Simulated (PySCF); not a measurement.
# Fr2F2: forces at shaken geometries

How stiff is Fr2F2? It is a constructed species; whether it can be made isn't addressed.

Program: PySCF 2.14.0. Level of theory: r2SCAN, Fr CRENBL with ECP78, F def2-SVP; scalar-relativistic core potentials, no spin–orbit coupling. These are calculated values, not measurements.

3 further runs of the same task are left out: 1 for a known fault of the program, 2 that didn't finish.

**1. The starting structure**

4 atoms, charge 0, spin multiplicity 1.

Bond lengths: Fr1–F3 2.630 Å, Fr1–F4 2.630 Å, Fr2–F3 2.630 Å, Fr2–F4 2.630 Å. Angles: F3–Fr1–F4 74.7°, F3–Fr2–F4 74.7°, Fr1–F3–Fr2 105.3°, Fr1–F4–Fr2 105.3°.

Geometry (Å):

```mol
F2Fr2
  3D, bonds by distance, orders not assigned

  4  4  0  0  0  0  0  0  0  0999 V2000
    0.0000    0.0000    2.0909 Fr  0  0
   -0.0000   -0.0000   -2.0909 Fr  0  0
    1.5960   -0.0000   -0.0000 F   0  0
   -1.5960    0.0000    0.0000 F   0  0
  1  3  8  0
  1  4  8  0
  2  3  8  0
  2  4  8  0
M  END
```

Formal oxidation states: Fr +1. An earlier session relaxed this geometry at r2SCAN, Fr CRENBL with ECP78, F def2-SVP (singlet, point group D2h).

Its energy there is -238.073031 Eh.

**2. Atoms moved at random, σ = 0.15 Å**

File run.py (the lines that set the calculation):

```python
mol = gto.M(atom='''
Fr     0.04379     0.13439     2.34332
Fr    -0.04541    -0.07485    -2.18292
F      1.69361     0.05090    -0.07185
F     -1.69199    -0.11043    -0.08855''',
    basis={'Fr': 'CRENBL', 'F': 'def2-SVP'},
    ecp={'Fr': 'CRENBL'},
    charge=0, spin=0)
mf = dft.RKS(mol, xc='R2SCAN')
mf.grids.atom_grid = (50, 194)
mf = mf.density_fit()  # fitting sets: Fr AutoAux, F def2-universal-JKFIT
mf.conv_tol = 1e-08; mf.max_cycle = 55
mf.kernel(dm0)  # dm0: the density of the relaxed state
```

The run is started by

```bash
OMP_NUM_THREADS=2 python run.py
```

The log of the run:

```text
init E= -238.024153752719
  HOMO = -0.174292518179062  LUMO = -0.016693441219394  gap/eV = 4.28849
cycle= 1 E= -238.057435405689  delta_E= -0.0333  |g|= 0.0804  |ddm|= 2.17
  HOMO = -0.150901124996193  LUMO = -0.0203550641253657  gap/eV = 3.55234
cycle= 2 E= -238.056087324193  delta_E= 0.00135  |g|= 0.115  |ddm|= 0.741
  HOMO = -0.170087408863821  LUMO = -0.02088864555117  gap/eV = 4.05991
cycle= 3 E= -238.058954319876  delta_E= -0.00287  |g|= 0.0403  |ddm|= 0.552
  HOMO = -0.167023352994654  LUMO = -0.0205495233042914  gap/eV = 3.98576
cycle= 4 E= -238.059243520469  delta_E= -0.000289  |g|= 0.00296  |ddm|= 0.131
  HOMO = -0.167021186190433  LUMO = -0.0204497256747104  gap/eV = 3.98841
cycle= 5 E= -238.059245514894  delta_E= -1.99e-06  |g|= 0.000324  |ddm|= 0.0123
  HOMO = -0.167049674301737  LUMO = -0.0204492009908001  gap/eV = 3.98920
cycle= 6 E= -238.059245538007  delta_E= -2.31e-08  |g|= 0.000186  |ddm|= 0.00162
  HOMO = -0.167055678884484  LUMO = -0.0204446806843299  gap/eV = 3.98949
cycle= 7 E= -238.059245543696  delta_E= -5.69e-09  |g|= 0.000109  |ddm|= 0.000524
  HOMO = -0.16705087424555  LUMO = -0.0204431039590221  gap/eV = 3.98940
cycle= 8 E= -238.059245545955  delta_E= -2.26e-09  |g|= 4.09e-06  |ddm|= 0.000207
  HOMO = -0.167050420801487  LUMO = -0.0204426033661364  gap/eV = 3.98940
Extra cycle  E= -238.059245545954  delta_E= 1.25e-12  |g|= 5.4e-06  |ddm|= 5.12e-05
converged SCF energy = -238.059245545954
```

Run time: 4.4 s. Hardware: 2 threads of Arm Neoverse V1, shared host.

Result: E = -238.059246 Eh (+0.375 eV from the relaxed state), HOMO -4.55 eV, LUMO -0.56 eV, Mulliken charge on Fr1 +0.59 e, largest force component 1.433 eV/Å. 

```
atom      Fx      Fy  Fz (eV/Å)
 Fr1  -0.007  -0.112     -1.433
 Fr2   0.100   0.002      0.638
  F3  -0.613   0.032      0.358
  F4   0.520   0.077      0.437
```

**3. Atoms moved at random, σ = 0.15 Å**

File run.py (the lines that set the calculation):

```python
mol = gto.M(atom='''
Fr     0.08007    -0.10516     1.96695
Fr    -0.16857    -0.17838    -1.98578
F      1.71317     0.00144    -0.00117
F     -1.62468     0.28210     0.02000''',
    basis={'Fr': 'CRENBL', 'F': 'def2-SVP'},
    ecp={'Fr': 'CRENBL'},
    charge=0, spin=0)
mf = dft.RKS(mol, xc='R2SCAN')
mf.grids.atom_grid = (50, 194)
mf = mf.density_fit()  # fitting sets: Fr AutoAux, F def2-universal-JKFIT
mf.conv_tol = 1e-08; mf.max_cycle = 55
mf.kernel(dm0)  # dm0: the density of the relaxed state
```

The run is started by

```bash
OMP_NUM_THREADS=2 python run.py
```

The log of the run:

```text
init E= -238.059092723694
  HOMO = -0.2115656054567  LUMO = -0.0280646920682991  gap/eV = 4.99331
cycle= 1 E= -238.066431260681  delta_E= -0.00734  |g|= 0.0936  |ddm|= 1.62
  HOMO = -0.171793268147914  LUMO = -0.0143388529103981  gap/eV = 4.28455
cycle= 2 E= -238.063071755432  delta_E= 0.00336  |g|= 0.165  |ddm|= 1.76
  HOMO = -0.19007526150841  LUMO = -0.0160289516774243  gap/eV = 4.73604
cycle= 3 E= -238.06825712541  delta_E= -0.00519  |g|= 0.0283  |ddm|= 1.17
  HOMO = -0.188586576056715  LUMO = -0.0164171197768082  gap/eV = 4.68497
cycle= 4 E= -238.068416190255  delta_E= -0.000159  |g|= 0.00375  |ddm|= 0.129
  HOMO = -0.18892996896206  LUMO = -0.0164590293852213  gap/eV = 4.69317
cycle= 5 E= -238.068419521198  delta_E= -3.33e-06  |g|= 0.000809  |ddm|= 0.0114
  HOMO = -0.188864702903782  LUMO = -0.0164772511264112  gap/eV = 4.69090
cycle= 6 E= -238.068419605439  delta_E= -8.42e-08  |g|= 0.000486  |ddm|= 0.0028
  HOMO = -0.188956013817593  LUMO = -0.016490587069138  gap/eV = 4.69302
cycle= 7 E= -238.068419648938  delta_E= -4.35e-08  |g|= 6.59e-05  |ddm|= 0.00203
  HOMO = -0.188949776764  LUMO = -0.0164908563880478  gap/eV = 4.69285
cycle= 8 E= -238.068419650114  delta_E= -1.18e-09  |g|= 7.52e-06  |ddm|= 0.000284
  HOMO = -0.188947554135566  LUMO = -0.016490829805021  gap/eV = 4.69279
Extra cycle  E= -238.068419650094  delta_E= 2.03e-11  |g|= 1.35e-05  |ddm|= 0.000106
converged SCF energy = -238.068419650094
```

Run time: 4.5 s. Hardware: 2 threads of Arm Neoverse V1, shared host.

Read off: E = -238.068420 Eh (+0.125 eV from the relaxed state), HOMO -5.14 eV, LUMO -0.45 eV, Mulliken charge on Fr1 +0.58 e, largest force component 0.612 eV/Å. 

```
atom      Fx      Fy  Fz (eV/Å)
 Fr1  -0.004   0.044      0.612
 Fr2   0.490  -0.026     -0.456
  F3  -0.164  -0.052     -0.402
  F4  -0.323   0.034      0.246
```

**4. Atoms moved at random, σ = 0.15 Å**

File run.py (the lines that set the calculation):

```python
mol = gto.M(atom='''
Fr     0.29113    -0.11753     1.78365
Fr    -0.01846     0.05507    -1.77632
F      1.37087     0.18372     0.07132
F     -1.64355    -0.12126    -0.07865''',
    basis={'Fr': 'CRENBL', 'F': 'def2-SVP'},
    ecp={'Fr': 'CRENBL'},
    charge=0, spin=0)
mf = dft.RKS(mol, xc='R2SCAN')
mf.grids.atom_grid = (50, 194)
mf = mf.density_fit()  # fitting sets: Fr AutoAux, F def2-universal-JKFIT
mf.conv_tol = 1e-08; mf.max_cycle = 55
mf.kernel(dm0)  # dm0: the density of the relaxed state
```

The run is started by

```bash
OMP_NUM_THREADS=2 python run.py
```

The log of the run:

```text
init E= -238.132817453885
  HOMO = -0.234521109124414  LUMO = -0.0422631864594933  gap/eV = 5.23160
cycle= 1 E= -237.975440888606  delta_E= 0.157  |g|= 0.173  |ddm|= 6.35
  HOMO = -0.171741111344062  LUMO = -0.0123887728089245  gap/eV = 4.33620
cycle= 2 E= -237.968351907994  delta_E= 0.00709  |g|= 0.273  |ddm|= 3.04
  HOMO = -0.196190920572905  LUMO = -0.0143414102317088  gap/eV = 4.94838
cycle= 3 E= -237.980285545286  delta_E= -0.0119  |g|= 0.0465  |ddm|= 2.39
  HOMO = -0.190945836302892  LUMO = -0.014275423111642  gap/eV = 4.80745
cycle= 4 E= -237.98076103455  delta_E= -0.000475  |g|= 0.0081  |ddm|= 0.551
  HOMO = -0.192735714971235  LUMO = -0.0145437690173219  gap/eV = 4.84885
cycle= 5 E= -237.980771899974  delta_E= -1.09e-05  |g|= 0.00421  |ddm|= 0.0919
  HOMO = -0.192400459654514  LUMO = -0.0146122476235924  gap/eV = 4.83786
cycle= 6 E= -237.980775111786  delta_E= -3.21e-06  |g|= 0.000928  |ddm|= 0.0165
  HOMO = -0.19246653294377  LUMO = -0.0146094158916914  gap/eV = 4.83974
cycle= 7 E= -237.980775293941  delta_E= -1.82e-07  |g|= 0.000138  |ddm|= 0.00436
  HOMO = -0.192473916324775  LUMO = -0.014613076260103  gap/eV = 4.83984
cycle= 8 E= -237.980775298879  delta_E= -4.94e-09  |g|= 2.23e-05  |ddm|= 0.000678
  HOMO = -0.192467943123172  LUMO = -0.0146142273180802  gap/eV = 4.83965
Extra cycle  E= -237.980775298702  delta_E= 1.77e-10  |g|= 3.88e-05  |ddm|= 0.000324
converged SCF energy = -237.980775298702
```

It took 4.5 s on 2 threads of Arm Neoverse V1, shared host.

Read off: E = -237.980775 Eh (+2.510 eV from the relaxed state), HOMO -5.24 eV, LUMO -0.40 eV, Mulliken charge on Fr1 +0.59 e, largest force component 8.042 eV/Å. 

```
atom      Fx      Fy  Fz (eV/Å)
 Fr1  -4.267  -1.267      8.042
 Fr2  -0.743   0.037     -4.808
  F3   6.106   1.368     -4.510
  F4  -1.096  -0.138      1.276
```

**5. The displacements side by side**

| σ (Å) | energy rise (eV) | harmonic estimate −½ F·u (eV) | largest force component (eV/Å) |
| --- | --- | --- | --- |
| 0.15 | 0.375 | 0.311 | 1.43 |
| 0.15 | 0.125 | 0.101 | 0.61 |
| 0.15 | 2.510 | 3.269 | 8.04 |

Every displacement raises the energy. For a harmonic well the rise equals −½ F·u; the two differ by at most 30 % here (a move with σ = 0.15 Å), from anharmonicity, the grid and the small forces left at the relaxed point. The bases are small and lack diffuse functions. Spin–orbit coupling is left out.
